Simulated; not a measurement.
# H started on an O site in orthorhombic Pca2_1 HfO2, 96 atoms, charge 0

How does the host give way around this defect, and what happens to the levels at the gap? The levels of theory are PBEsol, HSE06 and r²SCAN.

Program: an electronic-structure code, PAW, plane waves. These are calculated values, not measurements.

### Step 1. The system as built

96 atoms (32 Hf, 63 O, 1 H); a = 10.457 Å, b = 10.035 Å, c = 10.083 Å, α = 90.00°, β = 90.00°, γ = 90.00°. All atoms were shaken off their sites by about 0.02 Å along each axis; atoms next to an added one may be pushed further to make room. Defect site 1: (0.617, 0.270, 0.500). Starting moments add up to 1 μB.

Plan of the steps: (2) PBEsol relaxation at the single k point (¼, ¼, ¼), on 1 × NVIDIA GB200 with 8 threads of Arm Neoverse-V2; (3) HSE06 single point at the single k point (¼, ¼, ¼), on 1 × NVIDIA GB200 with 8 threads of Arm Neoverse-V2; (4) r²SCAN single point at the single k point (¼, ¼, ¼), on 1 × NVIDIA GB200 with 8 threads of Arm Neoverse-V2.

### Step 2. Relaxation of the positions (PBEsol)

in.yaml

```yaml
crystal:
  lattice:
    - [10.456577, 0.000000, 0.000000]
    - [0.000000, 10.034553, 0.000000]
    - [0.000000, 0.000000, 10.083143]
  atoms:
    - { symbol: Hf, position: [0.017917, 0.129593, 0.123440] }
    - { symbol: Hf, position: [0.015080, 0.133749, 0.627235] }
    - { symbol: Hf, position: [0.014514, 0.634583, 0.121998] }
    - { symbol: Hf, position: [0.016749, 0.633355, 0.623247] }
    - { symbol: Hf, position: [0.515808, 0.134874, 0.123944] }
    - { symbol: Hf, position: [0.517382, 0.133457, 0.624267], spin: 0.143 }
    - { symbol: Hf, position: [0.515927, 0.632970, 0.122146] }
    - { symbol: Hf, position: [0.514914, 0.635999, 0.622650] }
    - { symbol: Hf, position: [0.481291, 0.363090, 0.371765], spin: 0.143 }
    - { symbol: Hf, position: [0.485909, 0.369061, 0.873652] }
    - { symbol: Hf, position: [0.482405, 0.867544, 0.373998] }
    - { symbol: Hf, position: [0.482419, 0.866853, 0.876220] }
    - { symbol: Hf, position: [0.985536, 0.365625, 0.374384] }
    - { symbol: Hf, position: [0.986045, 0.364854, 0.871929] }
    - { symbol: Hf, position: [0.982890, 0.867422, 0.374302] }
    - { symbol: Hf, position: [0.982540, 0.863089, 0.871699] }
    - { symbol: Hf, position: [0.269147, 0.368209, 0.122989] }
    - { symbol: Hf, position: [0.266021, 0.363740, 0.623778] }
    - { symbol: Hf, position: [0.270258, 0.866219, 0.124063] }
    - { symbol: Hf, position: [0.266033, 0.866199, 0.625815] }
    - { symbol: Hf, position: [0.764844, 0.365330, 0.122317] }
    - { symbol: Hf, position: [0.768723, 0.366874, 0.622099], spin: 0.143 }
    - { symbol: Hf, position: [0.762992, 0.865410, 0.122547] }
    - { symbol: Hf, position: [0.763626, 0.866150, 0.621535] }
    - { symbol: Hf, position: [0.231301, 0.135139, 0.372024] }
    - { symbol: Hf, position: [0.232751, 0.133528, 0.876399] }
    - { symbol: Hf, position: [0.230547, 0.627370, 0.378459] }
    - { symbol: Hf, position: [0.234460, 0.633752, 0.875313] }
    - { symbol: Hf, position: [0.734876, 0.132330, 0.373950], spin: 0.143 }
    - { symbol: Hf, position: [0.731668, 0.133357, 0.874452] }
    - { symbol: Hf, position: [0.732583, 0.634206, 0.375396] }
    - { symbol: Hf, position: [0.734304, 0.635069, 0.877701] }
    - { symbol: O, position: [0.183944, 0.035668, 0.054180] }
    - { symbol: O, position: [0.180064, 0.040307, 0.557802] }
    - { symbol: O, position: [0.180603, 0.537336, 0.056888] }
    - { symbol: O, position: [0.186021, 0.533839, 0.554015] }
    - { symbol: O, position: [0.681788, 0.035711, 0.054147] }
    - { symbol: O, position: [0.683270, 0.035949, 0.556584], spin: 0.143 }
    - { symbol: O, position: [0.684274, 0.534912, 0.055564] }
    - { symbol: O, position: [0.687067, 0.534763, 0.554281] }
    - { symbol: O, position: [0.313591, 0.463599, 0.302652] }
    - { symbol: O, position: [0.317089, 0.460448, 0.804657] }
    - { symbol: O, position: [0.312981, 0.960604, 0.301503] }
    - { symbol: O, position: [0.316943, 0.961659, 0.805857] }
    - { symbol: O, position: [0.818445, 0.465378, 0.305831] }
    - { symbol: O, position: [0.816006, 0.466459, 0.808828] }
    - { symbol: O, position: [0.820675, 0.962315, 0.302506] }
    - { symbol: O, position: [0.817756, 0.963471, 0.807865] }
    - { symbol: O, position: [0.435158, 0.459059, 0.059008] }
    - { symbol: O, position: [0.433769, 0.462479, 0.552030] }
    - { symbol: O, position: [0.431177, 0.965608, 0.055600] }
    - { symbol: O, position: [0.431018, 0.965447, 0.557140] }
    - { symbol: O, position: [0.937248, 0.462352, 0.055109] }
    - { symbol: O, position: [0.932958, 0.466167, 0.555410] }
    - { symbol: O, position: [0.932445, 0.964574, 0.055117] }
    - { symbol: O, position: [0.934192, 0.961921, 0.558136] }
    - { symbol: O, position: [0.063377, 0.036262, 0.308445] }
    - { symbol: O, position: [0.069586, 0.034891, 0.802680] }
    - { symbol: O, position: [0.064722, 0.536595, 0.309260] }
    - { symbol: O, position: [0.067471, 0.533009, 0.806835] }
    - { symbol: O, position: [0.565963, 0.035235, 0.304596] }
    - { symbol: O, position: [0.563926, 0.035379, 0.804740] }
    - { symbol: O, position: [0.563627, 0.537608, 0.303107] }
    - { symbol: O, position: [0.568206, 0.538717, 0.808855] }
    - { symbol: O, position: [0.385031, 0.231222, 0.247306] }
    - { symbol: O, position: [0.380102, 0.229416, 0.745753] }
    - { symbol: O, position: [0.382805, 0.731781, 0.252911] }
    - { symbol: O, position: [0.380447, 0.728749, 0.748450] }
    - { symbol: O, position: [0.882403, 0.232705, 0.253639] }
    - { symbol: O, position: [0.880546, 0.225979, 0.747685] }
    - { symbol: O, position: [0.885493, 0.727513, 0.250543] }
    - { symbol: O, position: [0.883242, 0.728230, 0.747637] }
    - { symbol: O, position: [0.132646, 0.268331, 0.253866] }
    - { symbol: O, position: [0.136759, 0.270160, 0.746920] }
    - { symbol: O, position: [0.134566, 0.774142, 0.249323] }
    - { symbol: O, position: [0.136977, 0.776528, 0.744851] }
    - { symbol: O, position: [0.634303, 0.272833, 0.253414], spin: 0.143 }
    - { symbol: O, position: [0.631436, 0.265155, 0.752562] }
    - { symbol: O, position: [0.636903, 0.773463, 0.249611] }
    - { symbol: O, position: [0.635927, 0.770259, 0.750987] }
    - { symbol: O, position: [0.116587, 0.266773, 0.502089] }
    - { symbol: O, position: [0.114743, 0.270678, 0.999531] }
    - { symbol: O, position: [0.116354, 0.773623, 0.498065] }
    - { symbol: O, position: [0.117063, 0.769545, 0.000803] }
    - { symbol: O, position: [0.620613, 0.269367, 0.001185] }
    - { symbol: O, position: [0.616378, 0.774053, 0.501635] }
    - { symbol: O, position: [0.619539, 0.769545, 0.999569] }
    - { symbol: O, position: [0.367218, 0.231935, 0.499038] }
    - { symbol: O, position: [0.369682, 0.230548, 0.999718] }
    - { symbol: O, position: [0.365283, 0.731424, 0.503136] }
    - { symbol: O, position: [0.365313, 0.729427, 0.999646] }
    - { symbol: O, position: [0.869119, 0.230404, 0.498462] }
    - { symbol: O, position: [0.868644, 0.232263, 0.000197] }
    - { symbol: O, position: [0.870840, 0.733851, 0.500693] }
    - { symbol: O, position: [0.866720, 0.732124, 0.002048] }
    - { symbol: H, position: [0.618162, 0.269207, 0.497886], spin: 0.143 }
  symmetry: { detect: false }
kpoints:
  mp_grid: { grid: [1, 1, 1], shift: [0.25, 0.25, 0.25] }
hamiltonian:
  xc: pbesol
magnetization:
  spin_polarized: true
scf:
  occupations: { method: fermi_dirac, width: 0.01 }
relax:
  f_tol: 0.03
  max_steps: 80
  escape_saddle: false
  adjacent_minimum: "off"
output:
  forces: true
  eigenvalues: true
  populations: true
```

Started as:

```sh
dft run in.yaml --threads 8 --pin off --max-ram 118750MiB --runs-dir r --events-out ev --progress --plain --backend cuda --devices 0, --max-vram 170GiB
```

From the report of the run (the log itself wasn't saved):

| item | value |
| --- | --- |
| plane waves | 20751 |
| k points | 1 |
| bands | 728 |
| electrons | 1211 |
| SCF iterations of the last step | 6 |
| free energy (eV) | -534658.6160 |
| E at zero smearing (eV) | -534658.6160 |
| Fermi energy (eV) | 18.700 |
| magnetisation (μB) | 1.000 |
| largest force (eV/Å) | 0.029 on atom 22 |

It took 12 s on 1 × NVIDIA GB200 with 8 threads of Arm Neoverse-V2, shared host; peak host memory 2.2 GiB.

Step by step:

| accepted step | energy change (eV) | largest force component (eV/Å) | SCF cycles |
| --- | --- | --- | --- |
| 1 | 0.000 | 1.597 | 13 |
| 2 | -0.996 | 0.740 | 7 |
| 3 | -1.282 | 0.344 | 6 |
| 4 | -1.397 | 0.126 | 9 |
| 5 | -1.406 | 0.049 | 8 |
| 6 | -1.407 | 0.021 | 6 |

Largest shifts, less the median shift:

```
atom  shift (Å)      dx      dy      dz
 O78      0.131  -0.001   0.057  -0.118
 O61      0.123   0.021  -0.077  -0.093
 H96      0.121   0.060   0.098   0.038
 O50      0.096   0.053  -0.033   0.073
 O76      0.090  -0.042  -0.058   0.055
Hf22      0.083   0.040   0.050   0.052
Hf27      0.081   0.032   0.056  -0.050
 O47      0.076  -0.061   0.031   0.033
```

The shell about the placed atom H96 (Å):

| atom | before (Å) | after (Å) | own shift (Å) |
| --- | --- | --- | --- |
| Hf9 | 2.134 | 2.123 | 0.044 |
| Hf22 | 2.238 | 2.211 | 0.082 |
| Hf29 | 2.222 | 2.219 | 0.072 |
| Hf6 | 2.142 | 2.235 | 0.062 |
| O78 | 2.572 | 2.414 | 0.132 |
| O77 | 2.471 | 2.485 | 0.035 |
| O38 | 2.508 | 2.522 | 0.062 |
| O92 | 2.653 | 2.553 | 0.062 |

Spacing of the frontier levels at the single k point (¼, ¼, ¼): 0.49 eV (18.455 to 18.945 eV). This point lies off Γ, so the spacing can exceed the gap by much.

Where the spin sits (Löwdin, μB): Hf29 +0.23, Hf9 +0.22, Hf6 +0.22, Hf22 +0.09.

### Step 3. HSE06 on the final geometry

in.yaml

```yaml
crystal:
  lattice:
    - [10.456577, 0.000000, 0.000000]
    - [0.000000, 10.034553, 0.000000]
    - [0.000000, 0.000000, 10.083143]
  atoms:
    - { symbol: Hf, position: [0.015384, 0.133929, 0.124575] }
    - { symbol: Hf, position: [0.016363, 0.133844, 0.624648] }
    - { symbol: Hf, position: [0.015933, 0.633771, 0.124892] }
    - { symbol: Hf, position: [0.017531, 0.636007, 0.624618] }
    - { symbol: Hf, position: [0.516692, 0.132344, 0.122887] }
    - { symbol: Hf, position: [0.512530, 0.131810, 0.621216], spin: 0.143 }
    - { symbol: Hf, position: [0.516968, 0.631377, 0.124909] }
    - { symbol: Hf, position: [0.517141, 0.633668, 0.624414] }
    - { symbol: Hf, position: [0.482713, 0.363120, 0.375861], spin: 0.143 }
    - { symbol: Hf, position: [0.483091, 0.365886, 0.872491] }
    - { symbol: Hf, position: [0.483696, 0.863844, 0.371945] }
    - { symbol: Hf, position: [0.483295, 0.866337, 0.874020] }
    - { symbol: Hf, position: [0.983353, 0.365315, 0.373464] }
    - { symbol: Hf, position: [0.984827, 0.366283, 0.876227] }
    - { symbol: Hf, position: [0.983083, 0.866602, 0.373912] }
    - { symbol: Hf, position: [0.983116, 0.866950, 0.875198] }
    - { symbol: Hf, position: [0.267091, 0.365214, 0.124334] }
    - { symbol: Hf, position: [0.265473, 0.366745, 0.625618] }
    - { symbol: Hf, position: [0.265859, 0.865939, 0.123947] }
    - { symbol: Hf, position: [0.266790, 0.865026, 0.623407] }
    - { symbol: Hf, position: [0.766681, 0.365154, 0.125288] }
    - { symbol: Hf, position: [0.772717, 0.371757, 0.627164], spin: 0.143 }
    - { symbol: Hf, position: [0.764792, 0.868059, 0.125078] }
    - { symbol: Hf, position: [0.766378, 0.867087, 0.624299] }
    - { symbol: Hf, position: [0.233406, 0.132895, 0.374172] }
    - { symbol: Hf, position: [0.233802, 0.133024, 0.874268] }
    - { symbol: Hf, position: [0.233849, 0.632812, 0.373405] }
    - { symbol: Hf, position: [0.233541, 0.633975, 0.874914] }
    - { symbol: Hf, position: [0.729227, 0.132124, 0.378010], spin: 0.143 }
    - { symbol: Hf, position: [0.732277, 0.134881, 0.870701] }
    - { symbol: Hf, position: [0.733698, 0.633230, 0.373977] }
    - { symbol: Hf, position: [0.732892, 0.635148, 0.875685] }
    - { symbol: O, position: [0.183072, 0.035116, 0.055124] }
    - { symbol: O, position: [0.183944, 0.035534, 0.555927] }
    - { symbol: O, position: [0.183806, 0.535091, 0.055777] }
    - { symbol: O, position: [0.186075, 0.536812, 0.555587] }
    - { symbol: O, position: [0.683869, 0.035959, 0.050818] }
    - { symbol: O, position: [0.683910, 0.042003, 0.557816], spin: 0.143 }
    - { symbol: O, position: [0.684407, 0.535114, 0.055690] }
    - { symbol: O, position: [0.685338, 0.537524, 0.556554] }
    - { symbol: O, position: [0.318271, 0.462323, 0.306008] }
    - { symbol: O, position: [0.315969, 0.464471, 0.805951] }
    - { symbol: O, position: [0.315601, 0.962773, 0.305873] }
    - { symbol: O, position: [0.315933, 0.963950, 0.803793] }
    - { symbol: O, position: [0.817595, 0.465365, 0.304634] }
    - { symbol: O, position: [0.817200, 0.465449, 0.807632] }
    - { symbol: O, position: [0.815103, 0.965287, 0.305687] }
    - { symbol: O, position: [0.816525, 0.965480, 0.804500] }
    - { symbol: O, position: [0.433975, 0.463087, 0.054618] }
    - { symbol: O, position: [0.439043, 0.459048, 0.559161] }
    - { symbol: O, position: [0.432201, 0.964890, 0.053177] }
    - { symbol: O, position: [0.433711, 0.962268, 0.553668] }
    - { symbol: O, position: [0.934010, 0.463606, 0.056492] }
    - { symbol: O, position: [0.936925, 0.466322, 0.554806] }
    - { symbol: O, position: [0.933638, 0.963956, 0.056113] }
    - { symbol: O, position: [0.932881, 0.965621, 0.554362] }
    - { symbol: O, position: [0.066091, 0.035926, 0.305399] }
    - { symbol: O, position: [0.065679, 0.035945, 0.805298] }
    - { symbol: O, position: [0.067209, 0.534979, 0.305237] }
    - { symbol: O, position: [0.066123, 0.536013, 0.805136] }
    - { symbol: O, position: [0.568159, 0.027458, 0.295214] }
    - { symbol: O, position: [0.565836, 0.035306, 0.803647] }
    - { symbol: O, position: [0.566539, 0.535055, 0.306419] }
    - { symbol: O, position: [0.566389, 0.536102, 0.806077] }
    - { symbol: O, position: [0.382601, 0.226513, 0.249944] }
    - { symbol: O, position: [0.381492, 0.229474, 0.750310] }
    - { symbol: O, position: [0.382570, 0.728640, 0.249163] }
    - { symbol: O, position: [0.383100, 0.729510, 0.749708] }
    - { symbol: O, position: [0.882642, 0.230249, 0.250069] }
    - { symbol: O, position: [0.884083, 0.231098, 0.750980] }
    - { symbol: O, position: [0.883207, 0.730754, 0.250425] }
    - { symbol: O, position: [0.882682, 0.731236, 0.749860] }
    - { symbol: O, position: [0.133078, 0.269918, 0.250475] }
    - { symbol: O, position: [0.133081, 0.270220, 0.750746] }
    - { symbol: O, position: [0.132808, 0.769765, 0.249902] }
    - { symbol: O, position: [0.133160, 0.770649, 0.750184] }
    - { symbol: O, position: [0.631947, 0.271292, 0.255369], spin: 0.143 }
    - { symbol: O, position: [0.631525, 0.270746, 0.740738] }
    - { symbol: O, position: [0.633594, 0.767183, 0.249712] }
    - { symbol: O, position: [0.633084, 0.770533, 0.750163] }
    - { symbol: O, position: [0.116205, 0.269737, 0.500402] }
    - { symbol: O, position: [0.117213, 0.269703, 0.000802] }
    - { symbol: O, position: [0.117765, 0.770655, 0.499356] }
    - { symbol: O, position: [0.116311, 0.769494, 0.000115] }
    - { symbol: O, position: [0.617386, 0.270706, 0.998360] }
    - { symbol: O, position: [0.617778, 0.772310, 0.500254] }
    - { symbol: O, position: [0.616044, 0.769874, 0.000632] }
    - { symbol: O, position: [0.366177, 0.230894, 0.501773] }
    - { symbol: O, position: [0.366937, 0.229748, 0.999594] }
    - { symbol: O, position: [0.368088, 0.727043, 0.499656] }
    - { symbol: O, position: [0.366526, 0.729737, 0.000004] }
    - { symbol: O, position: [0.864259, 0.232608, 0.501259] }
    - { symbol: O, position: [0.866397, 0.229459, 0.999637] }
    - { symbol: O, position: [0.867508, 0.730734, 0.500439] }
    - { symbol: O, position: [0.866043, 0.730664, 0.000793] }
    - { symbol: H, position: [0.624157, 0.278819, 0.501541], spin: 0.143 }
  symmetry: { detect: false }
kpoints:
  mp_grid: { grid: [1, 1, 1], shift: [0.25, 0.25, 0.25] }
hamiltonian:
  xc: hse06
magnetization:
  spin_polarized: true
scf:
  occupations: { method: fermi_dirac, width: 0.01 }
output:
  forces: true
  eigenvalues: true
  populations: true
  eigenstates: { kpoints: [[0.25, 0.25, 0.25]], e_range: [-6.0, 6.0], localisation: true }
```

Started as:

```sh
dft run in.yaml --threads 8 --pin off --max-ram 118750MiB --runs-dir r --events-out ev --progress --plain --backend cuda --devices 0, --max-vram 170GiB
```

From the report of the run (the log itself wasn't saved):

```csv
item,value
plane waves,20751
k points,1
bands,728
electrons,1211
SCF iterations,33
outer exchange loops,3
free energy (eV),-539022.0252
E at zero smearing (eV),-539022.0252
Fermi energy (eV),19.072
magnetisation (μB),1.000
largest force (eV/Å),0.186 on atom 9
```

Wall time 1.7 min (1 × NVIDIA GB200 with 8 threads of Arm Neoverse-V2, shared host); peak host memory 5.6 GiB.

Top filled level 18.394 eV, lowest empty level 19.751 eV: 1.36 eV apart at the single k point (¼, ¼, ¼). This point lies off Γ, so the spacing can exceed the gap by much.

Frontier states and how far they spread:

| level (eV) | spin | filling | atoms sharing it | main element | its share | largest atom |
| --- | --- | --- | --- | --- | --- | --- |
| 0.00 | up | 1.00 | 10.4 | Hf | 0.49 | H96 (0.19) |
| 1.36 | down | 0.00 | 14.5 | Hf | 0.54 | H96 (0.14) |
| 1.60 | up | 0.00 | 33.0 | Hf | 0.58 | – |
| 1.66 | down | 0.00 | 44.3 | Hf | 0.59 | – |
| 1.66 | up | 0.00 | 53.3 | Hf | 0.60 | – |
| 1.70 | down | 0.00 | 54.3 | Hf | 0.60 | – |
| 1.81 | up | 0.00 | 56.5 | Hf | 0.60 | – |
| 1.83 | down | 0.00 | 58.0 | Hf | 0.60 | – |

The largest force by HSE06 is 0.19 eV/Å, on Hf9: the geometry is not this level's minimum.

Largest Löwdin moments: Hf29 +0.24, Hf6 +0.24, Hf9 +0.23, Hf22 +0.09.

### Step 4. Single point with r²SCAN

Changes to in.yaml since step 3:

```diff
@@ -106,3 +106,3 @@
 hamiltonian:
-  xc: hse06
+  xc: r2scan
 magnetization:
```

Started as:

```sh
dft run in.yaml --threads 8 --pin off --max-ram 118750MiB --runs-dir r --events-out ev --progress --plain --backend cuda --devices 0, --max-vram 170GiB
```

From the report of the run (the log itself wasn't saved):

| item | value |
| --- | --- |
| plane waves | 26847 |
| k points | 1 |
| bands | 728 |
| electrons | 1211 |
| SCF iterations | 17 |
| free energy (eV) | -539487.4179 |
| E at zero smearing (eV) | -539487.4179 |
| Fermi energy (eV) | 18.932 |
| magnetisation (μB) | 1.000 |
| largest force (eV/Å) | 0.171 on atom 9 |

It took 9.3 s on 1 × NVIDIA GB200 with 8 threads of Arm Neoverse-V2, shared host; peak host memory 3.6 GiB.

Spacing of the frontier levels at the single k point (¼, ¼, ¼): 0.84 eV (18.514 to 19.351 eV). This point lies off Γ, so the spacing can exceed the gap by much.

The states next to the gap (eigenstates.tsv), from the top filled level:

| level (eV) | spin | filling | atoms sharing it | main element | its share | largest atom |
| --- | --- | --- | --- | --- | --- | --- |
| 0.00 | up | 1.00 | 10.8 | Hf | 0.50 | H96 (0.18) |
| 0.84 | down | 0.00 | 14.7 | Hf | 0.55 | H96 (0.13) |
| 1.07 | up | 0.00 | 33.6 | Hf | 0.60 | Hf9 (0.11) |
| 1.11 | down | 0.00 | 43.1 | Hf | 0.61 | – |
| 1.12 | up | 0.00 | 52.3 | Hf | 0.62 | – |
| 1.15 | down | 0.00 | 53.2 | Hf | 0.62 | – |
| 1.26 | up | 0.00 | 53.7 | Hf | 0.62 | – |
| 1.28 | down | 0.00 | 55.8 | Hf | 0.62 | – |

The largest force by r²SCAN is 0.17 eV/Å, on Hf9: the geometry is not this level's minimum.

Where the spin sits (Löwdin, μB): Hf29 +0.24, Hf6 +0.23, Hf9 +0.21, Hf22 +0.10, O61 +0.02.

### Step 5. Results

| level | time | top filled to lowest empty (eV) | moment (μB) |
| --- | --- | --- | --- |
| PBEsol, relaxation | 12 s (GPU) | 0.49 | 1.00 |
| HSE06 | 1.7 min (GPU) | 1.36 | 1.00 |
| r²SCAN | 9.3 s (GPU) | 0.84 | 1.00 |

| quantity | value |
| --- | --- |
| relaxation | 6 recorded steps, 1.41 eV gained |
| largest shift | 0.13 Å (O78) |
| largest local moment | +0.24 μB on Hf |

**Reading.** The relaxation lowers the energy by 1.41 eV; the largest shift is 0.13 Å (O78). Part of this undoes the random shake of the start. At the same k points, PBEsol gives a spacing 0.87 eV smaller and r²SCAN gives a spacing 0.52 eV smaller than the 1.36 eV of HSE06. In a defect cell this spacing can involve defect levels, so it need not be the gap. Exact exchange costs time: HSE06 ran about 11 times as long as r²SCAN on the same kind of device.
